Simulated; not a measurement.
**C3H8O (SMILES CCOC): BHLYP/6-31G(d) (spherical functions)**

Aim: the electronic atomisation energy of C3H8O at BHLYP/6-31G* (spherical functions), from 4 runs. 

Program for the calculation: unnamed code.

53 further runs of the same task are left out: 53 set aside as unsound or not needed.

**1. The molecule**

C3H8O has 12 atoms, charge 0, and is taken as a singlet. As SMILES, `CCOC`. The shape is that of a PBE0-D4/def2-TZVP optimisation. This is one conformer, not always the lowest.

Bond lengths: C1–C2 1.507 Å, C2–O3 1.405 Å, O3–C4 1.399 Å, C1–H5 1.092 Å, C1–H6 1.092 Å, C1–H7 1.092 Å, C2–H8 1.102 Å, C2–H9 1.102 Å, C4–H10 1.090 Å, C4–H11 1.100 Å, C4–H12 1.100 Å. Some angles: C1–C2–O3 108.9°, C2–O3–C4 112.4°, C1–C2–H8 110.6°, C1–C2–H9 110.6°, O3–C2–H8 109.9°, O3–C2–H9 109.9°, C2–C1–H5 110.6°, C2–C1–H6 110.6°, C2–C1–H7 110.4°, O3–C4–H10 107.7°.

**2. The energy at BHLYP/6-31G(d) (spherical functions)**

input.yaml reads:

```yaml
crystal:
  periodic: [false, false, false]
  atoms:
    - {symbol: C, position_ang: [-1.552400, 0.504300, 0.733800]}
    - {symbol: C, position_ang: [-0.424200, -0.307900, 0.152000]}
    - {symbol: O, position_ang: [0.626400, 0.556900, -0.197600]}
    - {symbol: C, position_ang: [1.717300, -0.124000, -0.747300]}
    - {symbol: H, position_ang: [-1.913800, 1.234400, 0.007100]}
    - {symbol: H, position_ang: [-1.218500, 1.042600, 1.623000]}
    - {symbol: H, position_ang: [-2.383900, -0.145800, 1.014400]}
    - {symbol: H, position_ang: [-0.764400, -0.862800, -0.737000]}
    - {symbol: H, position_ang: [-0.068400, -1.054400, 0.880100]}
    - {symbol: H, position_ang: [2.482200, 0.614500, -0.988900]}
    - {symbol: H, position_ang: [2.138100, -0.852700, -0.039400]}
    - {symbol: H, position_ang: [1.438600, -0.660100, -1.666100]}
basis:
  gaussian:
    orbitals: 6-31G_st_-spherical.json
hamiltonian:
  xc: {name: BHLYP}
accuracy: high
output: {orbitals: {seedname: orbitals}}
```

The basis set 6-31G* is read from a file made from the Basis Set Exchange's data (not shown).

Launch:

```bash
$ dft run input.yaml --threads 1 --pin off --max-ram 3480MiB --events-out events.jsonl --progress --plain --runs-dir runs
```

Log:

```text
Warning: RAYON_NUM_THREADS=1 ignored (pool sized by the plan → 1); use --threads N
Functional definition: BHLYP
  name "BHLYP"
  parameter a = 0.5
  exchange = (1 - a)*b88_x + a*exact_x
  correlation = lyp_c
1828 factors; integrals over basis functions are off by at most 3.0e-9 eV
mean field evaluation 1: about -5281.1184 eV, gradient 3.8e1 eV
mean field evaluation 2: about -5282.0857 eV, gradient 3.3e1 eV
mean field evaluation 4: about -5284.3021 eV, gradient 1.6e0 eV
mean field evaluation 8: about -5284.9806 eV, gradient 1.5e-1 eV
mean field evaluation 16: about -5284.9808 eV, gradient 6.0e-6 eV
mean field -5284.98083622 eV, -194.2194634424 hartree, gradient 8.7e-8 eV, S^2 0.000000; 0 other end points of the search recorded, 0 dependent functions left out
reference -5284.98086028 eV, -194.2194643268 hartree; 17, 17 occupied and 55, 55 virtual orbitals, 1828 factors
Total energy: -5284.98086028 eV, -194.2194643268 hartree
```

Run time: 7.2 s. Hardware: 1 thread of Arm Neoverse V1, shared host; peak memory 0.23 GiB.

**3. The C atom at the same level**

job.yaml reads:

```yaml
crystal:
  periodic: [false, false, false]
  atoms:
    - {symbol: C, position_ang: [0.000000, 0.000000, 0.000000]}
basis:
  gaussian: {orbitals: 6-31G_st_-spherical.json}
hamiltonian: {xc: {name: BHLYP}}
magnetization: {spin_polarized: true, initial_magnetization: 2}
accuracy: high
```

The basis set 6-31G* is read from a file made from the Basis Set Exchange's data (not shown).

Run the same way, it converges to -37.83454 Eh (log not shown).

**4. The H atom**

job.yaml reads:

```yaml
crystal:
  periodic: [false, false, false]
  atoms:
    - {symbol: H, position_ang: [0.000000, 0.000000, 0.000000]}
basis:
  gaussian:
    orbitals: "6-31G*"
hamiltonian:
  xc: {name: BHLYP}
accuracy: high
magnetization:
  spin_polarized: true
  initial_magnetization: 1
```

Run the same way, it converges to -0.49683 Eh (log not shown).

**5. The O atom at the same level**

input.yaml reads:

```yaml
crystal:
  periodic: [false, false, false]
  atoms:
    - symbol: O
      position_ang: [0.000000, 0.000000, 0.000000]
basis:
  gaussian: {orbitals: 6-31G_st_-spherical.json}
magnetization: {spin_polarized: true, initial_magnetization: 2}
hamiltonian: {xc: {name: BHLYP}}
accuracy: high
```

The basis set 6-31G* is read from a file made from the Basis Set Exchange's data (not shown).

Run the same way, it converges to -75.04275 Eh (log not shown).

**6. Summary of results**

At BHLYP/6-31G* (spherical functions):

| quantity | value |
| --- | --- |
| molecule: total energy | -194.21946 Eh |
| molecule: HOMO energy | -8.68 eV |
| molecule: LUMO energy | 3.82 eV |
| molecule: HOMO–LUMO gap | 12.50 eV |
| C atom: total energy | -37.83454 Eh |
| C atom: ⟨S²⟩ | 2.003 |
| H atom: total energy | -0.49683 Eh |
| H atom: ⟨S²⟩ | 0.750 |
| O atom: total energy | -75.04275 Eh |
| O atom: ⟨S²⟩ | 2.003 |
| electronic atomisation energy | 46.216 eV |

**Reading.** Taking the molecule apart into free atoms costs 46.22 eV (1066 kcal/mol), before zero-point energy and without spin-orbit coupling.
